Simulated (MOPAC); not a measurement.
# CH3BrOSi (SMILES CO[Si]Br) at AM1

Aim: the vertical ionisation energy of CH3BrOSi at AM1, from 2 runs. 

The results are computed with MOPAC 23.2.5.

13 further runs of the same task are left out: 3 that didn't finish, 10 set aside as unsound or not needed.

## (1) Starting point

The species is CH3BrOSi (7 atoms), meant as a singlet with charge 0. SMILES: `CO[Si]Br`. The shape was relaxed beforehand at AM1. This is one conformer, not always the lowest.

Bond lengths: C1–O2 1.393 Å, O2–Si3 1.714 Å, Si3–Br4 2.244 Å, C1–H5 1.122 Å, C1–H6 1.122 Å, C1–H7 1.120 Å. Angles: C1–O2–Si3 128.8°, O2–Si3–Br4 110.0°, O2–C1–H5 107.8°, O2–C1–H6 107.8°, O2–C1–H7 111.9°, H5–C1–H6 109.5°, H5–C1–H7 109.9°, H6–C1–H7 109.9°.

## (2) The harmonic vibrations at AM1

Input file ch3brosi.mop:

```
AM1 FORCE THERMO THREADS=1 AUX(PRECISION=6)
CH3BrOSi

C -0.008517 1 0.845577 1 -0.211728 1
O 0.737335 1 -0.208181 1 -0.735930 1
Si 0.719382 1 -1.862913 1 -0.288471 1
Br -0.753909 1 -2.193762 1 1.371613 1
H 0.710870 1 1.609783 1 0.185656 1
H -0.605433 1 1.292754 1 -1.050302 1
H -0.694083 1 0.505594 1 0.605702 1
```

The run is started by

```bash
mopac ch3brosi.mop
```

ch3brosi.out:

```text
MOPAC v23.2.5
AM1 CALCULATION RESULTS
[...]
           Empirical Formula: C H3 O Si Br  =     7 atoms
      MOLECULAR POINT GROUP   :   Cs
[...]
 DIPOLE           X         Y         Z       TOTAL
 POINT-CHG.     2.170    -1.188     0.001     2.474
 HYBRID        -3.454    -0.434    -0.000     3.481
 SUM           -1.283    -1.622     0.000     2.068
          GRADIENT NORM =   0.04894
[...]
          ZERO POINT ENERGY      27.311 KCAL/MOL
[...]
 FREQUENCY            97.78         C 1 -- H 7         +33.5% (610.5%)      0.0%
[...]
 FREQUENCY           138.15         C 1 -- Si3         +23.5% (514.9%)      0.1%
[...]
 FREQUENCY          1476.87         C 1 -- H 6         +32.7% ( 53.4%)      0.2%
[...]
 FREQUENCY          3044.21         C 1 -- H 7         +70.6% ( 86.8%)     99.7%
[...]
 FREQUENCY          3048.18         C 1 -- H 6         +48.7% ( 72.1%)     97.9%
[...]
 FREQUENCY          3127.92         C 1 -- H 5         +36.6% ( 58.4%)     96.7%
[...]
   TEMP. (K)   PARTITION FUNCTION   H.O.F.    ENTHALPY  HEAT CAPACITY ENTROPY
                                   KCAL/MOL   CAL/MOLE    CAL/K/MOL  CAL/K/MOL
 298.00  VIB.     0.1712D+02                  1855.9756    10.4706    11.8719
         ROT.     0.1828D+06                   888.2803     2.9808    27.0584
         INT.     0.3129D+07                  2744.2559    13.4514    38.9302
         TRA.     0.1585D+28                  1480.4672     4.9680    40.6979
         TOT.                      -52.769    4224.7231    18.4194    79.6281
 200.00  VIB.     0.5759D+01                   932.1731     8.3937     8.1401
         ROT.     0.1005D+06                   596.1613     2.9808    25.8697
[...]
           FORCE CONSTANT IN CARTESIAN COORDINATES (Millidynes/A)
    ATOM   CHEMICAL       X               Y               Z
   NUMBER   SYMBOL  FORCE CONSTANT  FORCE CONSTANT  FORCE CONSTANT
      1       C        9.587070        7.997194        7.727187
      2       O       10.585407        3.759487        0.801608
      3      Si        2.919264        3.974852        0.088286
      4      Br        0.494799        1.472891        0.015340
      5       H        1.429528        1.733043        3.689250
      6       H        1.429705        1.732594        3.689521
      7       H        1.561022        4.565540        0.622235
[...]
 * JOB ENDED NORMALLY *
[...]
```

Wall time 0.1 s (1 thread of Intel Xeon Platinum 8375C at 2.90GHz (Ice Lake), shared host).

## (3) The doublet cation: a single-point energy at AM1

Input file job.mop:

```
AM1 DISP UHF CHARGE=1 1SCF THREADS=1 AUX(PRECISION=6)
CH3BrOSi, AM1

C     -0.008517 1     0.845577 1    -0.211728 1
O      0.737335 1    -0.208181 1    -0.735930 1
Si     0.719382 1    -1.862913 1    -0.288471 1
Br    -0.753909 1    -2.193762 1     1.371613 1
H      0.710870 1     1.609783 1     0.185656 1
H     -0.605433 1     1.292754 1    -1.050302 1
H     -0.694083 1     0.505594 1     0.605702 1
```

The run is started by

```bash
mopac job.mop
```

job.out:

```text
MOPAC v23.2.5
AM1 CALCULATION RESULTS
[...]
           Empirical Formula: C H3 O Si Br  =     7 atoms
      MOLECULAR POINT GROUP   :   Cs
[...]
     SCF FIELD WAS ACHIEVED
[...]
                              SUM =        131.43435 KCAL/MOL = FINAL HEAT OF FORMATION
          TOTAL ENERGY            =       -919.35209 EV
          ELECTRONIC ENERGY       =      -2199.81201 EV
          CORE-CORE REPULSION     =       1280.45992 EV
          COSMO AREA              =        126.40 SQUARE ANGSTROMS
          COSMO VOLUME            =        118.76 CUBIC ANGSTROMS
          IONIZATION POTENTIAL    =         16.147596 EV
          ALPHA SOMO LUMO (EV)    =        -16.148 -7.849
          BETA  SOMO LUMO (EV)    =        -16.458 -7.585
          NO. OF ALPHA ELECTRONS  =         12
          NO. OF BETA  ELECTRONS  =         11
          MOLECULAR WEIGHT        =        139.0236         POINT GROUP:  Cs
[...]
                             CARTESIAN COORDINATES
   1    C       -0.008517000     0.845577000    -0.211728000
   2    O        0.737335000    -0.208181000    -0.735930000
   3   Si        0.719382000    -1.862913000    -0.288471000
   4   Br       -0.753909000    -2.193762000     1.371613000
   5    H        0.710870000     1.609783000     0.185656000
   6    H       -0.605433000     1.292754000    -1.050302000
   7    H       -0.694083000     0.505594000     0.605702000
           Empirical Formula: C H3 O Si Br  =     7 atoms
      MOLECULAR POINT GROUP   :   Cs
[...]
              NET ATOMIC CHARGES AND DIPOLE CONTRIBUTIONS
  ATOM NO.   TYPE          CHARGE      No. of ELECS.   s-Pop       p-Pop
    1          C          -0.054531        4.0545     1.24729     2.80724
    2          O          -0.481054        6.4811     1.84186     4.63919
    3         Si           1.250946        2.7491     1.08586     1.66319
    4         Br          -0.090662        7.0907     1.96912     5.12154
    5          H           0.143850        0.8562     0.85615
    6          H           0.144006        0.8560     0.85599
    7          H           0.087446        0.9126     0.91255
 DIPOLE           X         Y         Z       TOTAL
 POINT-CHG.     3.730    -0.250    -3.921     5.418
 HYBRID         0.045     0.804    -0.256     0.845
 SUM            3.775     0.554    -4.177     5.657
[...]
                    (S**2)  =    0.763280
[...]
 * JOB ENDED NORMALLY *
[...]
```

Run time: 0.04 s. Hardware: 1 thread of Intel Xeon Platinum 8375C at 2.90GHz (Ice Lake), shared host.

## (4) Outcome

At AM1:

| quantity | value |
| --- | --- |
| run 2, AM1: heat of formation | -52.8 kcal/mol |
| run 2, AM1: lowest harmonic wavenumber | 98 cm⁻¹ |
| run 2, AM1: highest harmonic wavenumber | 3128 cm⁻¹ |
| run 2, AM1: zero-point energy | 114.3 kJ/mol |
| doublet cation: total energy | -33.78557 Eh |
| doublet cation: HOMO energy (over α and β) | -16.15 eV |
| doublet cation: LUMO energy (over α and β) | -7.85 eV |
| doublet cation: heat of formation | 131.4 kcal/mol |
| doublet cation: ⟨S²⟩ | 0.763 |
| vertical ionisation energy (to the doublet cation) | 7.988 eV |

What this shows: Removing an electron at fixed nuclei costs 7.99 eV (184 kcal/mol). All 15 modes (run 2, AM1) are real, so the shape is a minimum at this level.
